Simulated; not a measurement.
# Monolayer CrBr2 (1H type, a generated structure): simulated STM, part 2 of 3

The task: relax monolayer CrBr2 (1H type, a generated structure) and compute the vacuum tail of its states by energy, as an STM tip samples it.

DFT PBE+D3(BJ), scalar-relativistic, plane waves, PAW. Earlier steps stand in the parts before.

### Step 4. Relaxing the atoms

input.yaml reads:

```yaml
crystal:
  lattice:
    - [3.6273010127, 0.0, 0.0]
    - [-1.8136505063, 3.1413348242, 0.0]
    - [0.0, 0.0, 20.3153856681]
  atoms:
    - { symbol: Cr, position: [0.0, 0.0, 0.5000000009], spin: 3.92 }
    - { symbol: Br, position: [0.3333333333, 0.6666666667, 0.5815979013] }
    - { symbol: Br, position: [0.3333333333, 0.6666666667, 0.4184020987] }
basis:
  ecutwfc: 420.0
  fft_grid_basis: typed
kpoints:
  mp_grid: { grid: [9, 9, 1] }
hamiltonian:
  xc: pbe
  dispersion: d3bj
scf:
  occupations: { method: gaussian, width: 0.05 }
output:
  forces: true
  eigenvalues: true
  populations: true
efield:
  axis: 3
  dipole_correction: true
  ramp_width: 0.04
magnetization:
  spin_polarized: true
relax:
  adjacent_minimum: "off"
  f_tol: 0.04
  max_steps: 40
```

Command:

```console
$ dft run input.yaml --threads 1 --pin off --max-ram 2211MiB --backend cpu --events-out ev --progress --plain --runs-dir out
```

The program printed:

```text
Warning: RAYON_NUM_THREADS=1 ignored (pool sized by the plan → 1); use --threads N
Engine: dft, x86_64-unknown-linux-gnu
Pseudopotentials: kind: paw
Pseudopotential: Cr, paw, valence charge 14, recommended cutoff 420 eV (normal), Cr.paw
Pseudopotential: Br, paw, valence charge 7, recommended cutoff 420 eV (normal), Br.paw
Functional definition: PBE
  parameter kappa = 0.804
  parameter beta = 0.06672455060314922
  exchange = pbe_x(kappa = kappa, mu = beta*pi^2/3)
  correlation = pbe_c(beta = beta)
Crystal: 3 atoms, lattice volume = 231.485 Å³
Basis set: ecut = 420 eV, 4447 PW (Γ), exchange–correlation on 50×50×288 points (8 copies of the dense FFT grid, shifted against one another)
Bands: 20, of which v1, the nominal top of the filled ones, is band 14 counted from 1 (13 counted from 0)
Symmetry: 6 space group operations
k-points: 12 of 81 (time reversal used)
Non-local potential: Cr, projectors of the file, l = 0: 3, l = 1: 2, l = 2: 3, l = 3: 1
Non-local potential: Br, projectors of the file, l = 0: 2, l = 1: 2, l = 2: 2
PAW form: soft (Blöchl's): semilocal exchange-correlation on the pseudo side does not see the compensation charge
PAW one-centre angular grid: Cr, 590 points (default); XC on 64 Gauss nodes
PAW one-centre angular grid: Br, 110 points (default); XC on 64 Gauss nodes
Initial density: superposition of atomic densities (neutral atoms: chi_scale 0, normalization atom)
Starting moments: Σ|m| = 3.92 μB on 1 of 3 sites
Initial wavefunctions: pseudopotential atomic-orbital guess
Functional: x = pbe(κ = 0.804, μ = 0.2195149727645171), c = pbe(β = 0.06672455060314922)
SCF iter   1: F=—  HF=-8946.335761 eV  |F-HF|=—  |Δ(HF+E_count)|=         —  Δρ=1.63e-2 (↑1.34e-2 ↓1.63e-2)  dr2=2.43e0  dr2_m=7.46e-2  M=4.000 μB ∫|m|=4.013 μB  β_m=1.00  ethr=3.10e-3  p=-0.000 e·Å  D=-1.36e-12 V/Å  ΔV_dip=0.00 eV  dr2_dipole=3.29e-8  V_vac-E_F(+/−)=4.70/4.70 eV  ⟨swp⟩=10.7  Hψ=3160  notcnv=0
Mixer restart at iter 1: flushing history
efield: sawtooth ramp at fractional position 0.9800 (placed from the atoms, in the widest stretch of the axis that holds none; the zero of the levels goes with the place), width 0.0400; the density the first Hamiltonian is built on has a dipole p = -0.000 e·Å; the dipole correction subtracts the counter field D = -1.36e-12 V/Å, which shifts the + side's vacuum level by +0.00 eV against the − side's; the planar-averaged density in the ramp window peaks in size at 3.6e-6 e/Å³
preconditioner: auto → none  [insulator: Δε(μ)=0.075 eV  Ē_g=9.565 eV  σ=0.050 eV  W_gap=0.57  n_scr=12 (ndim 8)  ℏωp=10.9 eV  f_vac=0.654  D(μ)=2.32/eV (n_scr^D=8)  ε∞_Penn≈2.3]
SCF iter   2: F=—  HF=-8946.201627 eV  |F-HF|=—  |Δ(HF+E_count)|=   1.34e-1  Δρ=1.02e-2 (↑1.02e-2 ↓5.53e-3)  dr2=2.71e-1  dr2_m=8.10e-2  M=4.000 μB ∫|m|=4.044 μB  β_m=0.30  ethr=3.10e-3  p=-0.000 e·Å  D=-6.80e-5 V/Å  ΔV_dip=0.00 eV  dr2_dipole=1.80e-7  V_vac-E_F(+/−)=5.47/5.46 eV  ⟨swp⟩=2.8  Hψ=1176  notcnv=0  defer=32
preconditioner: auto → LDOS  [metal: Δε(μ)=0.027 eV  Ē_g=9.172 eV  σ=0.050 eV  W_gap=0.28  n_scr=12 (ndim 8)  ℏωp=10.9 eV  f_vac=0.655  D(μ)=2.85/eV (n_scr^D=8)]
spin=Collinear: LDOS preconditioning applied to the charge; magnetization (m = ρ↑ − ρ↓) channel mixes plain (no charge-response kernel on spin).
density mixer auto → msr1: a metal under ldos (density of states about μ 1.05 of a free-electron gas's, 12 screened modes)
SCF iter   3: F=—  HF=-8946.159954 eV  |F-HF|=—  |Δ(HF+E_count)|=         —  Δρ=6.59e-3 (↑6.59e-3 ↓4.83e-3)  dr2=5.92e-2  dr2_m=4.95e-2  M=4.000 μB ∫|m|=4.066 μB  β_m=0.30  ethr=9.67e-4  p=-0.000 e·Å  D=-3.16e-5 V/Å  ΔV_dip=0.00 eV  dr2_dipole=1.95e-8  V_vac-E_F(+/−)=5.24/5.24 eV  ⟨swp⟩=2.7  Hψ=790  notcnv=0  defer=32
SCF iter   4: F=—  HF=-8946.146148 eV  |F-HF|=—  |Δ(HF+E_count)|=   1.38e-2  Δρ=4.31e-3 (↑4.31e-3 ↓3.55e-3)  dr2=2.34e-2  dr2_m=2.38e-2  M=4.000 μB ∫|m|=4.066 μB  β_m=0.60  ethr=2.11e-4  p=-0.000 e·Å  D=-2.51e-5 V/Å  ΔV_dip=0.00 eV  dr2_dipole=1.34e-8  V_vac-E_F(+/−)=5.11/5.11 eV  ⟨swp⟩=2.0  Hψ=620  notcnv=0  defer=32
SCF iter   5: F=—  HF=-8946.141955 eV  |F-HF|=—  |Δ(HF+E_count)|=   4.19e-3  Δρ=3.10e-4 (↑3.10e-4 ↓3.10e-4)  dr2=1.31e-3  dr2_m=1.18e-4  M=4.000 μB ∫|m|=4.069 μB  β_m=0.58  ethr=8.37e-5  p=-0.000 e·Å  D=-7.10e-6 V/Å  ΔV_dip=0.00 eV  dr2_dipole=2.48e-9  V_vac-E_F(+/−)=4.97/4.97 eV  ⟨swp⟩=2.1  Hψ=860  notcnv=0  defer=32
SCF iter   6: F=—  HF=-8946.141799 eV  |F-HF|=—  |Δ(HF+E_count)|=   1.56e-4  Δρ=2.70e-4 (↑2.70e-4 ↓8.74e-5)  dr2=1.43e-4  dr2_m=5.33e-5  M=4.000 μB ∫|m|=4.069 μB  β_m=0.59  ethr=4.68e-6  p=-0.000 e·Å  D=-5.18e-6 V/Å  ΔV_dip=0.00 eV  dr2_dipole=1.23e-9  V_vac-E_F(+/−)=4.95/4.95 eV  ⟨swp⟩=2.0  Hψ=689  notcnv=0  defer=32
SCF iter   7: F=—  HF=-8946.141791 eV  |F-HF|=—  |Δ(HF+E_count)|=   8.64e-6  Δρ=3.50e-5 (↑3.50e-5 ↓2.56e-5)  dr2=4.24e-6  dr2_m=6.45e-7  M=4.000 μB ∫|m|=4.068 μB  β_m=0.70  ethr=5.12e-7  p=-0.000 e·Å  D=-3.03e-6 V/Å  ΔV_dip=0.00 eV  dr2_dipole=4.40e-10  V_vac-E_F(+/−)=4.94/4.94 eV  ⟨swp⟩=2.0  Hψ=744  notcnv=0  defer=32
SCF iter   8: F=-8946.141794 eV  HF=-8946.141794 eV  |F-HF|=3.17e-7  |Δ(HF+E_count)|=   2.73e-6  Δρ=7.71e-6 (↑7.71e-6 ↓5.90e-6)  dr2=2.01e-7  dr2_m=5.55e-8  M=4.000 μB ∫|m|=4.068 μB  ethr=1.51e-8  p=-0.000 e·Å  D=-1.63e-6 V/Å  ΔV_dip=0.00 eV  dr2_dipole=1.27e-10  V_vac-E_F(+/−)=4.94/4.94 eV  ⟨swp⟩=8.3  Hψ=2535  notcnv=0
SCF 1 converged in 8 iterations: F = -8946.141794 eV  dr2 = 2.01e-7
relax step   1: F+E_penalty+E_count = -8946.14179382 eV  Δ(F+E_penalty+E_count) = +0.000e0 eV  max|allowed force component| = 3.937e-5 eV/Å  Δτ_max = 0.0000 Å  (8 SCF iters, dr2 threshold 4.00e-5 eV, accepted)
Initial density: handed on by an earlier stage of this run
Starting moments: Σ|m| = 3.92 μB on 1 of 3 sites; this step starts from the density that it was given
Initial wavefunctions: those handed on with the density
iter 1 solved again at ethr=6.99e-10 eV; its pass at ethr=3.10e-3 eV (dr2=1.96e-7 eV) is discarded
SCF iter   1: F=—  HF=-8946.141794 eV  |F-HF|=—  |Δ(HF+E_count)|=         —  Δρ=7.69e-6 (↑7.69e-6 ↓5.83e-6)  dr2=1.96e-7  dr2_m=5.54e-8  M=4.000 μB ∫|m|=4.068 μB  β_m=1.00  ethr=6.99e-10  p=-0.000 e·Å  D=-1.63e-6 V/Å  ΔV_dip=0.00 eV  dr2_dipole=1.24e-10  V_vac-E_F(+/−)=4.94/4.94 eV  ⟨swp⟩=1.0  Hψ=1536  notcnv=0
efield: sawtooth ramp at fractional position 0.9800 (handed on by an earlier solve), width 0.0400; the density the first Hamiltonian is built on has a dipole p = -0.000 e·Å; the dipole correction subtracts the counter field D = -1.63e-6 V/Å, which shifts the + side's vacuum level by +0.00 eV against the − side's; the planar-averaged density in the ramp window peaks in size at 3.0e-6 e/Å³
preconditioner: auto → LDOS  [metal: Δε(μ)=0.027 eV  Ē_g=9.261 eV  σ=0.050 eV  W_gap=0.29  n_scr=10 (ndim 8)  ℏωp=10.9 eV  f_vac=0.658  D(μ)=2.87/eV (n_scr^D=8)]
spin=Collinear: LDOS preconditioning applied to the charge; magnetization (m = ρ↑ − ρ↓) channel mixes plain (no charge-response kernel on spin).
SCF iter   2: F=—  HF=-8946.141794 eV  |F-HF|=—  |Δ(HF+E_count)|=   2.27e-7  Δρ=3.41e-6 (↑3.41e-6 ↓3.14e-6)  dr2=6.13e-8  dr2_m=4.77e-9  M=4.000 μB ∫|m|=4.068 μB  β_m=0.39  ethr=6.99e-10  p=-0.000 e·Å  D=-1.43e-6 V/Å  ΔV_dip=0.00 eV  dr2_dipole=9.18e-11  V_vac-E_F(+/−)=4.94/4.94 eV  ⟨swp⟩=2.0  Hψ=621  notcnv=0
density mixer auto → msr1: a metal under ldos (density of states about μ 1.03 of a free-electron gas's, 12 screened modes)
SCF iter   3: F=-8946.141794 eV  HF=-8946.141794 eV  |F-HF|=6.69e-8  |Δ(HF+E_count)|=   9.86e-8  Δρ=1.94e-6 (↑1.69e-6 ↓1.94e-6)  dr2=1.96e-8  dr2_m=2.20e-9  M=4.000 μB ∫|m|=4.068 μB  ethr=2.19e-10  p=-0.000 e·Å  D=-1.09e-6 V/Å  ΔV_dip=0.00 eV  dr2_dipole=5.24e-11  V_vac-E_F(+/−)=4.94/4.94 eV  ⟨swp⟩=4.4  Hψ=1946  notcnv=0
SCF 2 converged in 3 iterations: F = -8946.141794 eV  dr2 = 1.96e-8
relax step   2: F+E_penalty+E_count = -8946.14179392 eV  Δ(F+E_penalty+E_count) = -1.002e-7 eV  max|allowed force component| = 2.580e-4 eV/Å  Δτ_max = 0.0000 Å  (3 SCF iters, accepted)
SCF converged after 3 iterations
Magnetization: 4.0000 μB (16.0000 up, 12.0000 down)
Absolute magnetization: 4.0683 μB (∫|ρ↑−ρ↓|, with the PAW one-centre terms)
Spin contamination: 0.0599 ħ² per cell (⟨S²⟩ above its minimum at these occupations)
Per-site moments (μB) at R_I (Å): [(3.5638049258479536, 1.1017469868652658), (-0.01035497901789717, 1.1017469868652658), (-0.010354020684312045, 1.101746996227243)]
Free energy (F): -8946.141794 eV
Harris-Foulkes:  -8946.141794 eV  (|F-HF|=6.69e-8)
Internal energy: -8946.138211 eV  (E = F + TS)
E sigma→0 (E₀):  -8946.140003 eV
Entropy (-TS):   -0.003582 eV (-1.194 meV/atom)
Fermi energy:    -1.199996 eV
Dipole field:    D = 0.000008 V/Å  (p = 0.000010 e·Å, saw-weighted, corrected)
Work function:   Φ+ = 4.9422 eV   Φ− = 4.9423 eV
Levels:          The Fermi level and band energies are counted from a zero that moves with the ramp; work functions are not
--- Per-component energies (eV) ---
  E_band       = -543.843908
  E_kinetic    = 607.759066
  E_local      = -15224.123032  (includes V_loc(G=0)·N_el)
  E_nonlocal   = 226.951138
  E_hartree    = 7248.468986
  E_xc         = -665.518859
  E_vxc        = -381.080251  (∫ρ·V_xc dr)
  E_paw        = -5693.944178  (= ΣΔE_a)
  E_vpaw       = -270.281680  (= ΣTr[D̂ρ^β])
  E_aug_tail   = 0.000403  (compensation charges beyond the density's cutoff)
  E_efield     = 0.000000  (sawtooth field / dipole correction)
  E_vefield    = 0.000000  (∫n·V_field dr)
  E_ewald      = 4555.023568
  E_disp       = -0.755304  (pairwise vdW)
  E_smearing   = -0.003582  (= −TS)
  E_closure    = -0.000000  (closes the sum)
  Σ components = -8946.141794   (vs F -8946.141794, Δ=0.00e0)
--- Forces (eV/Å), atoms counted from 1 ---
  atom   1  Cr     0.00000000    -0.00000000     0.00001328
  atom   2  Br    -0.00000000     0.00000000    -0.00025868
  atom   3  Br    -0.00000000     0.00000000     0.00024326
  max |Σ_I F_I| component: 2.14e-6 eV/Å
--- Band table (eV; the first three rows and the last of 24) ---
  k-point 0 ↑: bands = ["-74.0538", "-45.5443", "-45.3842", "-45.3842", "-17.4528", "-16.9371", "-7.1477", "-4.4705", "-4.4705", "-4.3170", "-3.9169", "-3.9169", "-2.7566", "-1.5192", "-1.5192", "-1.5015", "-1.5015", "1.0495", "3.0844", "3.3964"]
  k-point 1 ↑: bands = ["-74.0537", "-45.5440", "-45.3860", "-45.3847", "-17.3836", "-16.8846", "-7.0389", "-4.8685", "-4.4536", "-4.4490", "-4.0676", "-4.0582", "-2.8094", "-1.6690", "-1.6199", "-1.6075", "-1.4035", "1.5623", "3.3909", "3.5663"]
  k-point 2 ↑: bands = ["-74.0534", "-45.5433", "-45.3907", "-45.3858", "-17.2004", "-16.7464", "-6.7575", "-5.7397", "-5.0614", "-4.4180", "-4.3659", "-4.2192", "-2.9398", "-1.8384", "-1.7943", "-1.5910", "-1.2073", "2.4253", "3.8867", "3.9931"]
  k-point 11 ↓: bands = ["-70.3012", "-42.0519", "-41.5945", "-41.5917", "-16.7070", "-16.3849", "-6.1681", "-5.9131", "-5.7629", "-5.6882", "-5.4150", "-3.9279", "0.5512", "1.1199", "1.2975", "1.4992", "1.8485", "4.0359", "4.3219", "6.8091"]
--- Relaxed structure (2 steps of the walk, 2 accepted, 0 SCFs on fresh bases) ---
  F+E_penalty+E_count = -8946.14179392 eV   max|allowed force component| = 2.580e-4 eV/Å
  atoms:
    - { symbol: Cr, position: [0.0, -2.8783559898885975e-17, 0.5000000008999999] }
    - { symbol: Br, position: [0.33333333333333326, 0.6666666666666665, 0.5815979013] }
    - { symbol: Br, position: [0.33333333333333326, 0.6666666666666665, 0.41840209869999995] }
--- Löwdin populations: 3 sites ---
  site symbol       q [e]    m [muB]
     0     Cr     13.3038     3.9216
     1     Br      7.2680     0.0128
     2     Br      7.2680     0.0128
  spilling = 0.005722 (of n_electrons = 28.000000)
```

Run time: 15 s. Hardware: 1 thread of Intel Xeon Platinum 8488C (Sapphire Rapids), shared host; peak memory 0.54 GiB.

Step by step:

| step | E - E(step 1) (eV/cell) | largest force component (eV/Å) |
| --- | --- | --- |
| 1 | 0.0000 | 0.0000 |
| 2 | 0.0000 | 0.0003 |

Step 1 is the start.

From the log: work function 4.94 eV.

[end of part 2 of 3]
